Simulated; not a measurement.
# ZnCd2H6: what a guessed cell relaxes into

Aim: relax a trial structure of ZnCd2H6 and see where it ends.

Program: an electronic-structure code. Level of theory: DFT PBE, scalar-relativistic, plane waves, PAW. These are calculated values, not measurements.

2 further runs of the same task are left out: 1 that didn't finish, 1 set aside as unsound or not needed.

### Step 1. The structure to begin with

Symmetry: Fm-3m, No. 225, cubic system. Conventional cell: a = 8.575 Å, b = 8.575 Å, c = 8.575 Å, α = 90.00°, β = 90.00°, γ = 90.00°. Zn (site symmetry m-3m) has 6 H at 2.14 Å as nearest neighbours. Cd (site symmetry -43m) has 12 H at 3.03 Å as nearest neighbours. Around H (site symmetry 4mm) lie 1 Zn at 2.14 Å and 4 Cd at 3.03 Å.

As a file:

```cif
data_structure
_symmetry_space_group_name_H-M 'Fm-3m'
_symmetry_Int_Tables_number 225
_cell_length_a 8.5755
_cell_length_b 8.5755
_cell_length_c 8.5755
_cell_angle_alpha 90.000
_cell_angle_beta 90.000
_cell_angle_gamma 90.000
_cell_volume 630.63
loop_
_atom_site_label
_atom_site_type_symbol
_atom_site_symmetry_multiplicity
_atom_site_Wyckoff_symbol
_atom_site_fract_x
_atom_site_fract_y
_atom_site_fract_z
_atom_site_occupancy
Zn1 Zn 4 a 0.00000 0.00000 0.00000 1
Cd1 Cd 8 c 0.25000 0.75000 0.75000 1
H1 H 24 e 0.25000 0.00000 0.00000 1
```

Recipe of the guess: ordered vacancies on the cation sites of perovskite (Fm-3m, No. 225). Its size is a rough estimate.

### Step 2. The guess as it stands, on a coarse mesh

Input file input.yaml:

```yaml
crystal:
  lattice:
    - [0.0, 4.28772751, 4.28772751]
    - [4.28772751, 0.0, 4.28772751]
    - [4.28772751, 4.28772751, 0.0]
  atoms:
    - { symbol: Zn, position: [0.0, 0.0, 0.0] }
    - { symbol: Cd, position: [0.25, 0.25, 0.25] }
    - { symbol: Cd, position: [0.75, 0.75, 0.75] }
    - { symbol: H, position: [0.75, 0.25, 0.25] }
    - { symbol: H, position: [0.25, 0.75, 0.75] }
    - { symbol: H, position: [0.25, 0.75, 0.25] }
    - { symbol: H, position: [0.75, 0.25, 0.75] }
    - { symbol: H, position: [0.25, 0.25, 0.75] }
    - { symbol: H, position: [0.75, 0.75, 0.25] }
basis:
  ecutwfc: 420
kpoints:
  mp_grid: { grid: [4, 4, 4] }
hamiltonian:
  xc: pbe
scf:
  occupations: { method: gaussian, width: 0.1 }
  lower_state_search: "off"
output:
  forces: true
  stress: true
  eigenvalues: true
```

Launch:

```console
$ dft run input.yaml --threads 1 --pin off --max-ram 2048MiB --backend cpu --events-out ev --progress --plain --runs-dir out
```

What it wrote, cut to the lines that bear on the results:

```text
Warning: RAYON_NUM_THREADS=1 ignored (pool sized by the plan → 1); use --threads N
[...]
Pseudopotentials: kind: paw
Pseudopotential: Zn, paw, valence charge 12, recommended cutoff 420 eV (normal), Zn.paw
Pseudopotential: Cd, paw, valence charge 20, recommended cutoff 420 eV (normal), Cd.paw
Pseudopotential: H, paw, valence charge 1, recommended cutoff 420 eV (normal), H.paw
Functional definition: PBE
[...]
Crystal: 9 atoms, lattice volume = 157.656 Å³
Basis set: ecut = 420 eV, 3119 PW (Γ), exchange–correlation on 90×90×90 points (8 copies of the dense FFT grid, shifted against one another)
Bands: 38, of which v1, the nominal top of the filled ones, is band 29 counted from 1 (28 counted from 0)
Symmetry: 48 space group operations
[...]
Entropy (-TS):   -0.038683 eV (-4.298 meV/atom)
Fermi energy:    2.282355 eV
[...]
--- Forces (eV/Å), atoms counted from 1 ---
  atom   1  Zn     0.00000000    -0.00000000    -0.00000000
  atom   2  Cd    -0.00000000     0.00000000     0.00000000
  atom   3  Cd    -0.00000000     0.00000000     0.00000000
  atom   4  H     -0.70285106    -0.00000000     0.00000000
  atom   5  H      0.70285106     0.00000000     0.00000000
  atom   6  H      0.00000000    -0.70285106    -0.00000000
  atom   7  H     -0.00000000     0.70285106     0.00000000
  atom   8  H      0.00000000     0.00000000    -0.70285106
[...]
--- Stress (GPa, compression-positive) ---
      -10.248545      -0.000000       0.000000
        0.000000     -10.248545       0.000000
        0.000000      -0.000000     -10.248545
  P = ⅓ Tr σ = -10.2485 GPa (-102.485 kbar)
--- Band table (eV; the first three rows and the last of 8) ---
[...]
```

Wall time 3.5 s (1 thread of Arm Neoverse V2, shared host); peak memory 0.41 GiB.

From the probe: pressure -10.2 GPa, largest force 0.70 eV/Å, gap on this mesh none (metal). A guess like this is first relaxed loosely on the coarse mesh.

### Step 3. A loose first relaxation

Edit input.yaml of step 2 so:

```diff
@@ -28 +28,6 @@
   eigenvalues: true
+relax:
+  adjacent_minimum: "off"
+  f_tol: 0.04
+  max_steps: 70
+  cell: { stress_tol: 0.4 }
```

Launch:

```console
$ dft run input.yaml --threads 1 --pin off --max-ram 2048MiB --backend cpu --events-out ev --progress --plain --runs-dir out
```

What it wrote:

```text
Warning: RAYON_NUM_THREADS=1 ignored (pool sized by the plan → 1); use --threads N
Engine: dft, aarch64-unknown-linux-gnu
[... 5 set-up lines as earlier in the session ...]
  parameter kappa = 0.804
  parameter beta = 0.06672455060314922
  exchange = pbe_x(kappa = kappa, mu = beta*pi^2/3)
  correlation = pbe_c(beta = beta)
Crystal: 9 atoms, lattice volume = 157.656 Å³
Basis set: ecut = 420 eV, 3119 PW (Γ), exchange–correlation on 90×90×90 points (8 copies of the dense FFT grid, shifted against one another)
Bands: 38, of which v1, the nominal top of the filled ones, is band 29 counted from 1 (28 counted from 0)
[... 1 set-up line as earlier in the session ...]
Space group: Fm-3m (ITA 225), of the structure as read, at distance tolerance 5.4e-5 Å
k-points: 8 of 64
Non-local potential: Zn, projectors of the file, l = 0: 2, l = 1: 2, l = 2: 3, l = 3: 1
Non-local potential: Cd, projectors of the file, l = 0: 3, l = 1: 2, l = 2: 2, l = 3: 1
Non-local potential: H, projectors of the file, l = 0: 2, l = 1: 1
PAW form: soft (Blöchl's): semilocal exchange-correlation on the pseudo side does not see the compensation charge
PAW one-centre angular grid: Zn, 590 points (default); XC on 64 Gauss nodes
PAW one-centre angular grid: Cd, 590 points (default); XC on 64 Gauss nodes
PAW one-centre angular grid: H, 110 points (default); XC on 64 Gauss nodes
Initial density: superposition of atomic densities (neutral atoms: chi_scale 0, normalization atom), corrected by the library's trained network
Initial wavefunctions: pseudopotential atomic-orbital guess
Functional: x = pbe(κ = 0.804, μ = 0.2195149727645171), c = pbe(β = 0.06672455060314922)
SCF iter   1: F=—  HF=-19913.531361 eV  |F-HF|=—  |Δ(HF+E_count)|=         —  Δρ=3.19e-3  dr2=3.07e-2  ethr=1.77e-3  ⟨swp⟩=6.4  Hψ=1211  notcnv=0  defer=1
preconditioner: auto → LDOS  [insulator: Δε(μ)=0.144 eV  Ē_g=9.899 eV  σ=0.100 eV  W_gap=0.61  n_scr=26 (ndim 8)  ℏωp=19.2 eV  f_vac=0.027  D(μ)=7.28/eV (n_scr^D=58)  ε∞_Penn≈4.7  β→1.0]
SCF iter   2: F=—  HF=-19913.528222 eV  |F-HF|=—  |Δ(HF+E_count)|=   3.14e-3  Δρ=1.67e-3  dr2=6.04e-3  ethr=5.29e-5  ⟨swp⟩=1.0  Hψ=368  notcnv=0  defer=5
SCF iter   3: F=—  HF=-19913.527997 eV  |F-HF|=—  |Δ(HF+E_count)|=   2.25e-4  Δρ=1.27e-3  dr2=1.99e-3  ethr=1.04e-5  ⟨swp⟩=2.0  Hψ=451  notcnv=0  defer=5
SCF iter   4: F=—  HF=-19913.527220 eV  |F-HF|=—  |Δ(HF+E_count)|=   7.77e-4  Δρ=3.18e-4  dr2=1.23e-4  ethr=3.43e-6  ⟨swp⟩=2.1  Hψ=472  notcnv=0  defer=5
SCF iter   5: F=—  HF=-19913.527211 eV  |F-HF|=—  |Δ(HF+E_count)|=   8.22e-6  Δρ=8.74e-5  dr2=7.55e-6  ethr=2.11e-7  ⟨swp⟩=2.0  Hψ=371  notcnv=0  defer=5
SCF iter   6: F=—  HF=-19913.527306 eV  |F-HF|=—  |Δ(HF+E_count)|=   9.41e-5  Δρ=2.75e-5  dr2=1.76e-6  ethr=1.30e-8  ⟨swp⟩=2.9  Hψ=615  notcnv=0  defer=5
SCF iter   7: F=—  HF=-19913.527306 eV  |F-HF|=—  |Δ(HF+E_count)|=   8.86e-7  Δρ=1.37e-5  dr2=2.98e-7  ethr=3.04e-9  ⟨swp⟩=2.8  Hψ=465  notcnv=0  defer=5
SCF iter   8: F=-19913.527306 eV  HF=-19913.527306 eV  |F-HF|=2.11e-8  |Δ(HF+E_count)|=   2.44e-8  Δρ=4.23e-6  dr2=2.51e-8  ethr=1.72e-10  ⟨swp⟩=8.6  Hψ=1087  notcnv=0
SCF 1 converged in 8 iterations: F = -19913.527306 eV  dr2 = 2.51e-8
relax step   1: F+E_penalty+E_count = -19913.52730637 eV  Δ(F+E_penalty+E_count) = +0.000e0 eV  max|allowed force component| = 7.028e-1 eV/Å  Δτ_max = 0.0000 Å  P = -10.249 GPa  Ω = 157.656 Å³  (8 SCF iters, dr2 threshold 1.00e-7 eV, accepted)
Crystal: 9 atoms, lattice volume = 135.719 Å³
Basis set: ecut = 420 eV, 2685 PW (Γ), exchange–correlation on 90×90×90 points (8 copies of the dense FFT grid, shifted against one another)
Initial density: handed on by an earlier stage of this run
Initial wavefunctions: those handed on with the density
iter 1 solved again at ethr=4.07e-4 eV; its pass at ethr=3.10e-3 eV (dr2=2.36e-1 eV) is discarded
SCF iter   1: F=—  HF=-19915.206488 eV  |F-HF|=—  |Δ(HF+E_count)|=         —  Δρ=1.13e-2  dr2=2.40e-1  ethr=4.07e-4  ⟨swp⟩=1.1  Hψ=1397  notcnv=0
preconditioner: auto → LDOS  [insulator: Δε(μ)=0.111 eV  Ē_g=10.245 eV  σ=0.100 eV  W_gap=0.52  n_scr=26 (ndim 8)  ℏωp=20.7 eV  f_vac=0.025  D(μ)=8.50/eV (n_scr^D=88)  ε∞_Penn≈5.1  β→1.0]
SCF iter   2: F=—  HF=-19915.166644 eV  |F-HF|=—  |Δ(HF+E_count)|=   3.98e-2  Δρ=6.45e-3  dr2=6.70e-2  ethr=4.07e-4  ⟨swp⟩=2.0  Hψ=457  notcnv=0
SCF iter   3: F=—  HF=-19915.174104 eV  |F-HF|=—  |Δ(HF+E_count)|=   7.46e-3  Δρ=7.12e-3  dr2=4.29e-2  ethr=1.15e-4  ⟨swp⟩=2.0  Hψ=503  notcnv=0  defer=3
SCF iter   4: F=—  HF=-19915.153713 eV  |F-HF|=—  |Δ(HF+E_count)|=   2.04e-2  Δρ=1.37e-3  dr2=3.02e-3  ethr=7.39e-5  ⟨swp⟩=2.0  Hψ=410  notcnv=0  defer=3
SCF iter   5: F=—  HF=-19915.153888 eV  |F-HF|=—  |Δ(HF+E_count)|=   1.74e-4  Δρ=6.92e-4  dr2=5.06e-4  ethr=5.20e-6  ⟨swp⟩=3.0  Hψ=550  notcnv=0  defer=1
SCF iter   6: F=—  HF=-19915.153847 eV  |F-HF|=—  |Δ(HF+E_count)|=   4.12e-5  Δρ=4.03e-4  dr2=1.82e-4  ethr=8.72e-7  ⟨swp⟩=2.0  Hψ=369  notcnv=0  defer=1
SCF iter   7: F=—  HF=-19915.153819 eV  |F-HF|=—  |Δ(HF+E_count)|=   2.71e-5  Δρ=1.31e-4  dr2=2.41e-5  ethr=3.13e-7  ⟨swp⟩=2.0  Hψ=373  notcnv=0  defer=1
SCF iter   8: F=-19915.153814 eV  HF=-19915.153815 eV  |F-HF|=5.28e-7  |Δ(HF+E_count)|=   4.65e-6  Δρ=2.68e-5  dr2=8.83e-7  ethr=1.55e-9  ⟨swp⟩=6.9  Hψ=1418  notcnv=0
SCF 2 converged in 8 iterations: F = -19915.153814 eV  dr2 = 8.83e-7
relax step   2: F+E_penalty+E_count = -19915.15381427 eV  Δ(F+E_penalty+E_count) = -1.627e0 eV  max|allowed force component| = 4.377e-1 eV/Å  Δτ_max = 0.0647 Å  P = -9.772 GPa  Ω = 135.719 Å³  energy of the carried Pulay correction = +1.328e-2 eV  (8 SCF iters, dr2 threshold 9.00e-7 eV, accepted)
Crystal: 9 atoms, lattice volume = 115.913 Å³
Basis set: ecut = 420 eV, 2229 PW (Γ), exchange–correlation on 90×90×90 points (8 copies of the dense FFT grid, shifted against one another)
iter 1 solved again at ethr=4.38e-4 eV; its pass at ethr=3.10e-3 eV (dr2=2.54e-1 eV) is discarded
SCF iter   1: F=—  HF=-19916.369983 eV  |F-HF|=—  |Δ(HF+E_count)|=         —  Δρ=1.36e-2  dr2=2.55e-1  ethr=4.38e-4  ⟨swp⟩=1.2  Hψ=1532  notcnv=0
preconditioner: auto → LDOS  [metal: Δε(μ)=0.052 eV  Ē_g=10.824 eV  σ=0.100 eV  W_gap=0.28  n_scr=26 (ndim 8)  ℏωp=22.4 eV  f_vac=0.021  D(μ)=8.60/eV (n_scr^D=112)  β→1.0]
SCF iter   2: F=—  HF=-19916.322196 eV  |F-HF|=—  |Δ(HF+E_count)|=   4.78e-2  Δρ=7.28e-3  dr2=6.95e-2  ethr=4.38e-4  ⟨swp⟩=2.0  Hψ=460  notcnv=0
SCF iter   3: F=—  HF=-19916.330388 eV  |F-HF|=—  |Δ(HF+E_count)|=   8.19e-3  Δρ=8.20e-3  dr2=4.86e-2  ethr=1.20e-4  ⟨swp⟩=2.0  Hψ=501  notcnv=0  defer=9
SCF iter   4: F=—  HF=-19916.310273 eV  |F-HF|=—  |Δ(HF+E_count)|=   2.01e-2  Δρ=1.92e-3  dr2=4.60e-3  ethr=8.39e-5  ⟨swp⟩=2.0  Hψ=413  notcnv=0  defer=9
SCF iter   5: F=—  HF=-19916.310823 eV  |F-HF|=—  |Δ(HF+E_count)|=   5.50e-4  Δρ=1.43e-3  dr2=1.86e-3  ethr=7.93e-6  ⟨swp⟩=2.5  Hψ=486  notcnv=0  defer=7
SCF iter   6: F=—  HF=-19916.310489 eV  |F-HF|=—  |Δ(HF+E_count)|=   3.35e-4  Δρ=8.25e-4  dr2=6.97e-4  ethr=3.21e-6  ⟨swp⟩=2.1  Hψ=340  notcnv=0  defer=7
SCF iter   7: F=—  HF=-19916.310382 eV  |F-HF|=—  |Δ(HF+E_count)|=   1.07e-4  Δρ=1.92e-4  dr2=4.18e-5  ethr=1.20e-6  ⟨swp⟩=2.0  Hψ=373  notcnv=0  defer=7
SCF iter   8: F=—  HF=-19916.310388 eV  |F-HF|=—  |Δ(HF+E_count)|=   5.71e-6  Δρ=4.40e-5  dr2=2.22e-6  ethr=7.20e-8  ⟨swp⟩=2.0  Hψ=379  notcnv=0  defer=7
SCF iter   9: F=-19916.310388 eV  HF=-19916.310388 eV  |F-HF|=3.36e-8  |Δ(HF+E_count)|=   4.78e-8  Δρ=8.18e-6  dr2=5.69e-8  ethr=1.55e-9  ⟨swp⟩=8.1  Hψ=1320  notcnv=0
SCF 3 converged in 9 iterations: F = -19916.310388 eV  dr2 = 5.69e-8
relax step   3: F+E_penalty+E_count = -19916.31038773 eV  Δ(F+E_penalty+E_count) = -1.157e0 eV  max|allowed force component| = 1.368e-2 eV/Å  Δτ_max = 0.0350 Å  P = -7.425 GPa  Ω = 115.913 Å³  energy of the carried Pulay correction = +2.711e-2 eV  (9 SCF iters, dr2 threshold 9.00e-7 eV, accepted)
[... 14 lines left out ...]
relax step   4: F+E_penalty+E_count = -19917.01819098 eV  Δ(F+E_penalty+E_count) = -7.078e-1 eV  max|allowed force component| = 2.894e-1 eV/Å  Δτ_max = 0.0543 Å  P = -3.506 GPa  Ω = 97.869 Å³  energy of the carried Pulay correction = +4.158e-2 eV  (8 SCF iters, dr2 threshold 9.00e-7 eV, accepted)
[... 11 lines left out ...]
relax step   5: F+E_penalty+E_count = -19917.25788579 eV  Δ(F+E_penalty+E_count) = -2.397e-1 eV  max|allowed force component| = 5.914e-2 eV/Å  Δτ_max = 0.1729 Å  P = +2.799 GPa  Ω = 82.048 Å³  energy of the carried Pulay correction = +5.601e-2 eV  (6 SCF iters, dr2 threshold 9.00e-7 eV, accepted)
[... 11 lines left out ...]
relax step   6: F+E_penalty+E_count = -19917.28753848 eV  Δ(F+E_penalty+E_count) = -2.965e-2 eV  max|allowed force component| = 1.185e-2 eV/Å  Δτ_max = 0.0466 Å  P = -0.808 GPa  Ω = 87.568 Å³  energy of the carried Pulay correction = +5.077e-2 eV  (6 SCF iters, dr2 threshold 9.00e-7 eV, accepted)
[... 9 lines left out ...]
relax step   7: F+E_penalty+E_count = -19917.29261298 eV  Δ(F+E_penalty+E_count) = -5.074e-3 eV  max|allowed force component| = 1.343e-3 eV/Å  Δτ_max = 0.0098 Å  P = -0.082 GPa  Ω = 86.296 Å³  energy of the carried Pulay correction = +5.196e-2 eV  (5 SCF iters, dr2 threshold 9.00e-7 eV, accepted)
Basis set: ecut = 420 eV, 1687 PW (Γ), exchange–correlation on 72×72×72 points (8 copies of the dense FFT grid, shifted against one another)
Initial wavefunctions: pseudopotential atomic-orbital guess (no wavefunctions were taken with the density)
iter 1 solved again at ethr=1.45e-7 eV; its pass at ethr=3.10e-3 eV (dr2=8.41e-5 eV) is discarded
SCF iter   1: F=—  HF=-19917.272943 eV  |F-HF|=—  |Δ(HF+E_count)|=         —  Δρ=9.07e-4  dr2=9.08e-5  ethr=1.45e-7  ⟨swp⟩=3.0  Hψ=1876  notcnv=0
preconditioner: auto → Resta (q_TF=auto, 2.553 Å⁻¹)  ε∞=5.5  [insulator: Δε(μ)=0.206 eV  Ē_g=12.197 eV  σ=0.100 eV  W_gap=0.77  n_scr=26 (ndim 8)  ℏωp=25.9 eV  f_vac=0.003  D(μ)=2.03/eV (n_scr^D=14)  ε∞_Penn≈5.5]
SCF iter   2: F=—  HF=-19917.273196 eV  |F-HF|=—  |Δ(HF+E_count)|=   2.53e-4  Δρ=5.93e-4  dr2=8.82e-5  ethr=1.45e-7  ⟨swp⟩=2.0  Hψ=470  notcnv=0
SCF iter   3: F=—  HF=-19917.273279 eV  |F-HF|=—  |Δ(HF+E_count)|=   8.30e-5  Δρ=1.86e-4  dr2=4.95e-6  ethr=1.45e-7  ⟨swp⟩=2.0  Hψ=382  notcnv=0
SCF iter   4: F=—  HF=-19917.273298 eV  |F-HF|=—  |Δ(HF+E_count)|=   1.94e-5  Δρ=4.27e-5  dr2=8.16e-7  ethr=8.54e-9  ⟨swp⟩=2.0  Hψ=471  notcnv=0
SCF iter   5: F=—  HF=-19917.273298 eV  |F-HF|=—  |Δ(HF+E_count)|=   4.03e-8  Δρ=1.25e-5  dr2=3.21e-8  ethr=1.41e-9  ⟨swp⟩=2.0  Hψ=457  notcnv=0
SCF iter   6: F=-19917.273298 eV  HF=-19917.273298 eV  |F-HF|=8.84e-10  |Δ(HF+E_count)|=   1.40e-7  Δρ=3.55e-6  dr2=4.63e-9  ethr=9.93e-12  ⟨swp⟩=4.4  Hψ=997  notcnv=0
SCF 8 converged in 6 iterations: F = -19917.273298 eV  dr2 = 4.63e-9
relax step   8: F+E_penalty+E_count = -19917.27329844 eV  Δ(F+E_penalty+E_count) = +1.931e-2 eV  max|allowed force component| = 2.053e-3 eV/Å  Δτ_max = 0.0000 Å  P = -0.219 GPa  Ω = 86.296 Å³  stress off target by 2.19e-1 GPa  SCF on the basis re-selected at this cell (its energy is not comparable with the rows above)  (6 SCF iters)
basis re-selected at this cell: Δ(F+E_penalty+E_count) = +1.931e-2 eV, ΔP = -0.138 GPa vs the last step (what re-selecting the basis moved, of the pressure what is left beyond the Pulay correction that the steps carried, after the strain that the cell walked since its last selection, with what the two solves' SCF thresholds leave and, on support functions, any second-order correction that the steps lacked; it is no measure of the basis error at this ecutwfc). The dense FFT grid was sized anew with the basis: this SCF ran on 36×36×36 points, the steps before it on 45×45×45, so part of this shift can come from that change (see relax.cell in the input reference). This SCF's stress stands 2.19e-1 GPa from its target on what of the cell is left free (relax.cell.stress_tol is 4.00e-1 GPa) and its largest allowed force component is 2.05e-3 eV/Å (relax.f_tol is 4.00e-2 eV/Å): within both
SCF converged after 6 iterations
Free energy (F): -19917.273298 eV
Harris-Foulkes:  -19917.273298 eV  (|F-HF|=8.84e-10)
Internal energy: -19917.263151 eV  (E = F + TS)
E sigma→0 (E₀):  -19917.268225 eV
Entropy (-TS):   -0.010147 eV (-1.127 meV/atom)
Fermi energy:    9.189529 eV
--- Per-component energies (eV) ---
  E_band       = -945.392187
  E_kinetic    = 1216.825369
  E_local      = -8766.591988  (includes V_loc(G=0)·N_el)
  E_nonlocal   = 688.900664
  E_hartree    = 3978.573349
  E_xc         = -541.560011
  E_vxc        = -561.163912  (∫ρ·V_xc dr)
  E_paw        = -9997.283315  (= ΣΔE_a)
  E_vpaw       = -1480.503920  (= ΣTr[D̂ρ^β])
  E_aug_tail   = -0.006712  (compensation charges beyond the density's cutoff)
  E_ewald      = -6496.120507
  E_smearing   = -0.010147  (= −TS)
  E_closure    = 0.000000  (closes the sum)
  Σ components = -19917.273298   (vs F -19917.273298, Δ=0.00e0)
--- Forces (eV/Å), atoms counted from 1 ---
  atom   1  Zn    -0.00000000     0.00000000     0.00000000
  atom   2  Cd    -0.00000000     0.00000000     0.00000000
  atom   3  Cd     0.00000000     0.00000000     0.00000000
  atom   4  H      0.00205271    -0.00000000     0.00000000
  atom   5  H     -0.00205271     0.00000000    -0.00000000
  atom   6  H      0.00000000     0.00205271     0.00000000
  atom   7  H     -0.00000000    -0.00205271    -0.00000000
  atom   8  H     -0.00000000     0.00000000     0.00205271
  atom   9  H      0.00000000    -0.00000000    -0.00205271
  max |Σ_I F_I| component: 6.94e-18 eV/Å
--- Stress (GPa, compression-positive) ---
       -0.219456      -0.000000      -0.000000
       -0.000000      -0.219456      -0.000000
       -0.000000       0.000000      -0.219456
  P = ⅓ Tr σ = -0.2195 GPa (-2.195 kbar)
--- Band table (eV; the first three rows and the last of 8) ---
  k-point 0: bands = ["-93.6736", "-93.6732", "-54.7506", "-54.7506", "-54.7506", "-54.7475", "-54.7475", "-54.7475", "-0.9992", "-0.1059", "-0.1059", "-0.0971", "-0.0971", "-0.0971", "0.5106", "0.5106", "0.5106", "0.7137", "0.7137", "1.7564", "1.7564", "1.9788", "1.9788", "1.9788", "6.7904", "6.7904", "6.7904", "9.8133", "9.8133", "10.4822", "10.7917", "10.7917", "10.7917", "10.7987", "13.0766", "13.0766", "13.0766", "13.7629"]
  k-point 1: bands = ["-93.6735", "-93.6733", "-54.7501", "-54.7501", "-54.7501", "-54.7479", "-54.7479", "-54.7479", "-0.5363", "-0.0076", "-0.0022", "-0.0022", "0.0213", "0.0213", "0.4575", "0.4575", "0.5233", "0.5999", "0.5999", "1.7201", "1.7201", "1.9276", "2.0076", "2.0076", "4.5644", "6.5333", "6.5333", "8.6797", "8.6797", "9.3400", "10.7198", "11.9770", "11.9770", "12.4513", "14.6647", "14.6647", "14.9961", "16.8144"]
  k-point 2: bands = ["-93.6734", "-93.6734", "-54.7491", "-54.7491", "-54.7490", "-54.7490", "-54.7490", "-54.7490", "-0.2024", "0.1930", "0.1930", "0.2029", "0.2118", "0.2118", "0.3390", "0.3390", "0.3901", "0.3901", "1.2555", "1.6776", "1.6776", "1.9683", "2.0401", "2.0401", "2.1714", "6.4063", "6.4063", "7.8611", "7.8611", "9.1340", "10.0085", "14.3842", "14.3842", "14.4642", "14.4642", "15.3902", "15.8177", "19.3999"]
  k-point 7: bands = ["-93.6734", "-93.6734", "-54.7510", "-54.7510", "-54.7490", "-54.7490", "-54.7471", "-54.7471", "-0.2062", "0.0154", "0.1553", "0.1553", "0.3545", "0.3545", "0.4081", "0.4181", "0.4181", "0.4865", "1.5220", "1.5606", "1.9849", "1.9849", "2.0723", "2.3895", "3.5250", "3.5250", "3.6242", "8.1983", "8.6061", "10.1786", "10.1786", "14.5257", "15.4837", "15.9474", "15.9474", "17.3741", "17.6554", "17.6564"]
--- Relaxed structure (7 steps of the walk, 7 accepted, 1 SCFs on fresh bases) ---
  F+E_penalty+E_count = -19917.27329844 eV   max|allowed force component| = 2.053e-3 eV/Å   (the final SCF, on the basis selected at the relaxed cell)
  cell:  # Å, volume = 86.2959 Å³
    - [-1.8152262867190557e-34, 3.5074116737416734, 3.5074116737416734]
    - [3.5074116737416734, -2.0954717485283113e-33, 3.5074116737416734]
    - [3.5074116737416734, 3.5074116737416734, -1.2419969330183016e-34]
  atoms:
    - { symbol: Zn, position: [-7.866809207543286e-19, -7.866809207543255e-19, 4.270553569809216e-19] }
    - { symbol: Cd, position: [0.24999999999999997, 0.24999999999999997, 0.24999999999999997] }
    - { symbol: Cd, position: [0.75, 0.75, 0.75] }
    - { symbol: H, position: [0.7394465512865007, 0.2605534487134992, 0.2605534487134992] }
    - { symbol: H, position: [0.26055344871349906, 0.7394465512865008, 0.7394465512865007] }
    - { symbol: H, position: [0.2605534487134993, 0.7394465512865006, 0.26055344871349934] }
    - { symbol: H, position: [0.7394465512865008, 0.26055344871349906, 0.7394465512865007] }
    - { symbol: H, position: [0.2605534487134993, 0.2605534487134993, 0.7394465512865006] }
    - { symbol: H, position: [0.7394465512865008, 0.7394465512865008, 0.26055344871349906] }
```

It took 21 s on 1 thread of Arm Neoverse V2, shared host; peak memory 0.43 GiB.

Relaxation path:

| step | energy from step 1 (eV/cell) | largest force component (eV/Å) | pressure (GPa) | volume (Å³) |
| --- | --- | --- | --- | --- |
| 1 | 0.0000 | 0.7028 | -10.25 | 157.66 |
| 2 | -1.6265 | 0.4377 | -9.77 | 135.72 |
| 3 | -2.7831 | 0.0137 | -7.42 | 115.91 |
| 4 | -3.4909 | 0.2894 | -3.51 | 97.87 |
| 5 | -3.7306 | 0.0591 | 2.80 | 82.05 |
| 6 | -3.7602 | 0.0118 | -0.81 | 87.57 |
| 7 | -3.7653 | 0.0013 | -0.08 | 86.30 |
| 8 | -3.7460 | 0.0021 | -0.22 | 86.30 |

Step 1 is the start. Step 8 repeats the geometry before it on a plane-wave basis chosen anew for that cell, so its energy need not be comparable with the rows above.

Lengths and angles in the start's conventional setting:

|  | before | after | change |
| --- | --- | --- | --- |
| a (Å) | 8.575 | 7.015 | -18.2 % |
| b (Å) | 8.575 | 7.015 | -18.2 % |
| c (Å) | 8.575 | 7.015 | -18.2 % |
| volume (Å³/atom) | 17.52 | 9.59 | -45.3 % |
| shortest distance (Å) | 2.144 | 1.828 | -14.7 % |
| space group (0.01 Å) | Fm-3m | Fm-3m | same |

The run keeps the 48 symmetry operations of the start, so it could not have lowered the symmetry.

[end of part 1 of 2]
